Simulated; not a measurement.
# C2H4O2Si (SMILES C=C1O[SiH2]O1): B3LYP/cc-pVDZ

Aim: the vertical singlet–triplet gap of C2H4O2Si at B3LYP/cc-pVDZ, from 2 runs. 

Program for the calculation: unnamed code.

56 further runs of the same task are left out: 56 set aside as unsound or not needed. Runs told in other sessions of the task aren't counted.

## 1. The system as given

C2H4O2Si has 9 atoms, charge 0, and is taken as a singlet. SMILES: `C=C1O[SiH2]O1`. Geometry: relaxed at PBE0-D4/def2-TZVP.

Bond lengths: C1–C2 1.319 Å, C2–O3 1.381 Å, O3–Si4 1.676 Å, C2–O5 1.381 Å, Si4–O5 1.676 Å, C1–H6 1.079 Å, C1–H7 1.079 Å, Si4–H8 1.478 Å, Si4–H9 1.478 Å. Some angles: C1–C2–O3 128.1°, C1–C2–O5 128.1°, O3–C2–O5 103.9°, C2–O3–Si4 87.6°, O3–Si4–O5 80.9°, C2–O5–Si4 87.6°, C2–C1–H6 119.7°, C2–C1–H7 119.7°, O3–Si4–H8 115.3°, O3–Si4–H9 115.3°.

## 2. A single-point energy at B3LYP/cc-pVDZ

The input, job.yaml:

```yaml
crystal:
  periodic: [false, false, false]
  atoms:
    - symbol: C
      position_ang: [0.527300, 1.358500, -1.129600]
    - symbol: C
      position_ang: [0.157300, 0.383100, -0.322900]
    - symbol: O
      position_ang: [-0.585200, 0.473600, 0.838200]
    - symbol: Si
      position_ang: [-0.440000, -1.190500, 0.978300]
    - symbol: O
      position_ang: [0.421700, -0.967300, -0.442100]
    - symbol: H
      position_ang: [0.243100, 2.374800, -0.904500]
    - symbol: H
      position_ang: [1.111300, 1.132600, -2.008400]
    - symbol: H
      position_ang: [-1.701100, -1.949600, 0.840800]
    - symbol: H
      position_ang: [0.354100, -1.661500, 2.132900]
basis:
  gaussian:
    orbitals: cc-pVDZ
hamiltonian:
  xc: {name: B3LYP}
accuracy: high
output:
  orbitals: {seedname: orbitals}
```

On the command line:

```bash
$ dft run job.yaml --threads 1 --pin off --max-ram 3480MiB --events-out events.jsonl --progress --plain --runs-dir runs
```

The log of the run:

```text
Warning: RAYON_NUM_THREADS=1 ignored (pool sized by the plan → 1); use --threads N
Functional definition: B3LYP
  name "B3LYP"
  parameter a0 = 0.2
  parameter ax = 0.72
  parameter ac = 0.81
  exchange = (1 - a0 - ax)*slater_x + ax*b88_x + a0*exact_x
  correlation = (1 - ac)*vwn_rpa_c + ac*lyp_c
2196 factors; integrals over basis functions are off by at most 3.5e-9 eV
mean field evaluation 1: about -14104.0248 eV, gradient 6.0e1 eV
mean field evaluation 2: about -14097.8818 eV, gradient 8.1e1 eV
mean field evaluation 4: about -14111.2626 eV, gradient 3.0e0 eV
mean field evaluation 8: about -14111.4978 eV, gradient 3.6e-1 eV
mean field evaluation 16: about -14111.4982 eV, gradient 4.7e-5 eV
mean field -14111.49815012 eV, -518.5879918999 hartree, gradient 6.2e-8 eV, S^2 0.000000; 0 other end points of the search recorded, 0 dependent functions left out
reference -14111.49819155 eV, -518.5879934223 hartree; 23, 23 occupied and 71, 71 virtual orbitals, 2196 factors
Total energy: -14111.49819155 eV, -518.5879934223 hartree
```


## 3. The triplet

The input, run.yaml:

```yaml
crystal:
  periodic: [false, false, false]
  atoms:
    - symbol: C
      position_ang: [0.527300, 1.358500, -1.129600]
    - symbol: C
      position_ang: [0.157300, 0.383100, -0.322900]
    - symbol: O
      position_ang: [-0.585200, 0.473600, 0.838200]
    - symbol: Si
      position_ang: [-0.440000, -1.190500, 0.978300]
    - symbol: O
      position_ang: [0.421700, -0.967300, -0.442100]
    - symbol: H
      position_ang: [0.243100, 2.374800, -0.904500]
    - symbol: H
      position_ang: [1.111300, 1.132600, -2.008400]
    - symbol: H
      position_ang: [-1.701100, -1.949600, 0.840800]
    - symbol: H
      position_ang: [0.354100, -1.661500, 2.132900]
basis:
  gaussian:
    orbitals: cc-pVDZ
magnetization:
  spin_polarized: true
  initial_magnetization: 2
hamiltonian:
  xc: {name: B3LYP}
accuracy: high
output: {orbitals: {seedname: orbitals}}
```

On the command line:

```bash
$ dft run run.yaml --threads 1 --pin off --max-ram 3480MiB --events-out events.jsonl --progress --plain --runs-dir runs
```

The log of the run, cut to the lines that bear on the results:

```text
Warning: RAYON_NUM_THREADS=1 ignored (pool sized by the plan → 1); use --threads N
[... 7 set-up lines as earlier in the session ...]
2196 factors; integrals over basis functions are off by at most 3.5e-9 eV
mean field evaluation 1: about -14099.4182 eV, gradient 4.0e1 eV
mean field evaluation 2: about -14086.5870 eV, gradient 6.5e1 eV
mean field evaluation 4: about -14104.0581 eV, gradient 1.9e1 eV
mean field evaluation 8: about -14106.4860 eV, gradient 2.7e-1 eV
mean field evaluation 16: about -14106.7115 eV, gradient 2.6e-2 eV
mean field evaluation 32: about -14106.7689 eV, gradient 8.6e-6 eV
mean field -14106.76891933 eV, -518.4141958741 hartree, gradient 1.4e-8 eV, S^2 2.005330; 3 other end points of the search recorded, 0 dependent functions left out
reference -14106.76896180 eV, -518.4141974348 hartree; 24, 22 occupied and 70, 72 virtual orbitals, 2196 factors
Total energy: -14106.76896180 eV, -518.4141974348 hartree
```


## 4. Summary of results

At B3LYP/cc-pVDZ:

| quantity | value |
| --- | --- |
| singlet: total energy | -518.58799 Eh |
| singlet: HOMO energy | -6.20 eV |
| singlet: LUMO energy | -0.79 eV |
| singlet: HOMO–LUMO gap | 5.41 eV |
| triplet: total energy | -518.41420 Eh |
| triplet: HOMO energy (highest over α and β) | -1.75 eV |
| triplet: ⟨S²⟩ | 2.005 |
| vertical energy of the triplet above the singlet | 4.729 eV |

At this shape the triplet lies 4.73 eV (456 kJ/mol) above the singlet.

Time and hardware: of two timed runs behind this (inputs of 9 atoms), the shorter needed 9.3 s of wall time and the longer 44 s, on one thread of Arm Neoverse V2. The hosts were shared with other jobs. The program was a development build.
